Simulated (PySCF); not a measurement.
# One shape, several levels: CH6AlClSi (SMILES [CH3][Al]([SiH3])[Cl])

We compute a comparison of 3 runs (HF/ANO-RCC-MB, HF/ANO-RCC-VDZ, HF/ANO-RCC-VDZP) of CH6AlClSi. Input form: a Python script.

Program for the calculation: PySCF 2.14.0.

**1. The molecule**

CH6AlClSi: 10 atoms, total charge 0, spin state singlet. SMILES: `[CH3][Al]([SiH3])[Cl]`. The coordinates come from a PBE0-D4/def2-TZVP relaxation.

Bond lengths: C1–Al2 1.942 Å, Al2–Si3 2.450 Å, Al2–Cl4 2.111 Å, C1–H5 1.095 Å, C1–H6 1.095 Å, C1–H7 1.092 Å, Si3–H8 1.488 Å, Si3–H9 1.492 Å, Si3–H10 1.492 Å. Some angles: C1–Al2–Si3 124.8°, C1–Al2–Cl4 118.4°, Si3–Al2–Cl4 116.8°, Al2–C1–H5 110.6°, Al2–C1–H6 110.6°, Al2–C1–H7 112.4°, Al2–Si3–H8 112.9°, Al2–Si3–H9 110.4°, Al2–Si3–H10 110.4°, H5–C1–H6 106.5°.

**2. The polarisability at HF/ANO-RCC-MB (sfX2C) (run 1)**

Contents of calc.py:

```python
import numpy
from pyscf import gto, scf
from pyscf.prop.polarizability import rhf

molecule = gto.M(
    atom='''
C   -0.815000   1.561200  -0.814500
Al  -0.495100  -0.327300  -0.493100
Si   1.130500  -1.218900   1.108400
Cl  -1.617300  -1.735900  -1.593600
H    0.104300   2.056700  -1.143700
H   -1.125600   2.061900   0.108500
H   -1.584300   1.729400  -1.570900
H    1.154600  -2.706100   1.141200
H    0.826800  -0.730800   2.485300
H    2.504200  -0.741300   0.775200
''',
    spin=0,
    max_memory=1860,
    basis='ano-rcc-mb',
    verbose=3,
)

calc0 = scf.RHF(molecule)
calc0 = calc0.x2c()
calc0.conv_tol = 1e-10
calc0.kernel()
if not calc0.converged:
    calc0 = calc0.newton().run(calc0.mo_coeff, calc0.mo_occ)

etot = calc0.e_tot
print(f'total energy: {etot:.8f} hartree')
pol = rhf.Polarizability(calc0)
alpha = pol.polarizability()
print('isotropic polarizability %.4f bohr^3' % (numpy.trace(alpha) / 3))
alpha_w = pol.polarizability_with_freq(freq=0.0774)
beta = pol.hyper_polarizability()
```

The run is started by

```sh
$ OMP_NUM_THREADS=1 python calc.py
```

Standard output:

```text
converged SCF energy = -1034.0894662952
total energy: -1034.08946630 hartree
isotropic polarizability 47.6073 bohr^3
```

It took 6.3 s on 1 thread of Arm Neoverse V1, shared host; peak memory 0.15 GiB.

**3. The response to a field at HF/ANO-RCC-VDZ (sfX2C) (run 2)**

Contents of input.py:

```python
import numpy
from pyscf import gto
from pyscf.prop.polarizability import rhf

mol = gto.Mole()
mol.atom = [
    ('C', (-0.815000, 1.561200, -0.814500)),
    ('Al', (-0.495100, -0.327300, -0.493100)),
    ('Si', (1.130500, -1.218900, 1.108400)),
    ('Cl', (-1.617300, -1.735900, -1.593600)),
    ('H', (0.104300, 2.056700, -1.143700)),
    ('H', (-1.125600, 2.061900, 0.108500)),
    ('H', (-1.584300, 1.729400, -1.570900)),
    ('H', (1.154600, -2.706100, 1.141200)),
    ('H', (0.826800, -0.730800, 2.485300)),
    ('H', (2.504200, -0.741300, 0.775200)),
]
mol.charge = 0
mol.basis = 'ano-rcc-vdz'
mol.max_memory = 1860
mol.verbose = 3
mol.spin = 0
mol.build()

myscf = mol.RHF()
myscf = myscf.sfx2c1e()
myscf.conv_tol = 1e-10
myscf.kernel()
if not myscf.converged:
    myscf = myscf.newton().run(myscf.mo_coeff, myscf.mo_occ)

e_tot = myscf.e_tot
print('E = %.10f Eh' % e_tot)
pol = rhf.Polarizability(myscf)
alpha = pol.polarizability()
print('isotropic polarizability %.4f bohr^3' % (numpy.trace(alpha) / 3))
alpha_w = pol.polarizability_with_freq(freq=0.0774)
beta = pol.hyper_polarizability()
```

The run is started by

```sh
$ OMP_NUM_THREADS=1 python input.py
```

Standard output:

```text
converged SCF energy = -1034.18125392877
E = -1034.1812539288 Eh
isotropic polarizability 67.0747 bohr^3
```

It took 14 s on 1 thread of Arm Neoverse V1, shared host; peak memory 0.16 GiB.

**4. The polarisability at HF/ANO-RCC-VDZP (sfX2C) (run 3)**

Contents of input.py:

```python
# [CH3][Al]([SiH3])[Cl]
import numpy
from pyscf import gto, scf
from pyscf.prop.polarizability import rhf

molecule = gto.M(
    atom=[
    ('C', (-0.815000, 1.561200, -0.814500)),
    ('Al', (-0.495100, -0.327300, -0.493100)),
    ('Si', (1.130500, -1.218900, 1.108400)),
    ('Cl', (-1.617300, -1.735900, -1.593600)),
    ('H', (0.104300, 2.056700, -1.143700)),
    ('H', (-1.125600, 2.061900, 0.108500)),
    ('H', (-1.584300, 1.729400, -1.570900)),
    ('H', (1.154600, -2.706100, 1.141200)),
    ('H', (0.826800, -0.730800, 2.485300)),
    ('H', (2.504200, -0.741300, 0.775200)),
],
    max_memory=1860,
    verbose=3,
    basis='ano-rcc-vdzp',
)

mf = scf.RHF(molecule)
mf = mf.x2c()
mf.conv_tol = 1e-10
mf.kernel()
if not mf.converged:
    mf = mf.newton().run(mf.mo_coeff, mf.mo_occ)

etot = mf.e_tot
print('E(%s) = %.9f' % ('HF', etot))
pol = rhf.Polarizability(mf)
alpha = pol.polarizability()
print('isotropic polarizability %.4f bohr^3' % (numpy.trace(alpha) / 3))
alpha_w = pol.polarizability_with_freq(freq=0.0774)
beta = pol.hyper_polarizability()
```

The run is started by

```sh
$ OMP_NUM_THREADS=1 python input.py
```

Standard output:

```text
converged SCF energy = -1034.29883711972
E(HF) = -1034.298837120
isotropic polarizability 71.7192 bohr^3
```

It took 85 s on 1 thread of Arm Neoverse V1, shared host; peak memory 0.29 GiB.

**5. The series**

```csv
run,level,energy (Eh),dipole moment (D),HOMO energy (eV),LUMO energy (eV),wall time
1,HF/ANO-RCC-MB (sfX2C),-1034.089466,2.53,-10.98,0.67,6.3 s
2,HF/ANO-RCC-VDZ (sfX2C),-1034.181254,3.06,-10.41,1.03,14 s
3,HF/ANO-RCC-VDZP (sfX2C),-1034.298837,1.93,-10.19,1.48,85 s
```

**6. Outcome**

| quantity | value |
| --- | --- |
| run 3: total energy | -1034.29884 Eh |
| run 3: dipole moment | 1.93 D |
| run 3: HOMO energy | -10.19 eV |
| run 3: LUMO energy | 1.48 eV |
| run 3: HOMO–LUMO gap | 11.67 eV |
| run 3: mean static polarisability | 71.7 bohr³ |
| run 3: mean polarisability at ω = 0.0774 Eh | 74.4 bohr³ |

In words: The dipole moment (its size) runs from 1.93 D (HF/ANO-RCC-VDZP) to 3.06 D (HF/ANO-RCC-VDZ). The HOMO–LUMO gap runs from 11.44 eV (HF/ANO-RCC-VDZ) to 11.67 eV (HF/ANO-RCC-VDZP). In run 1 the basis is minimal, so the values are rough. All runs together took 1.8 min, the longest 85 s.
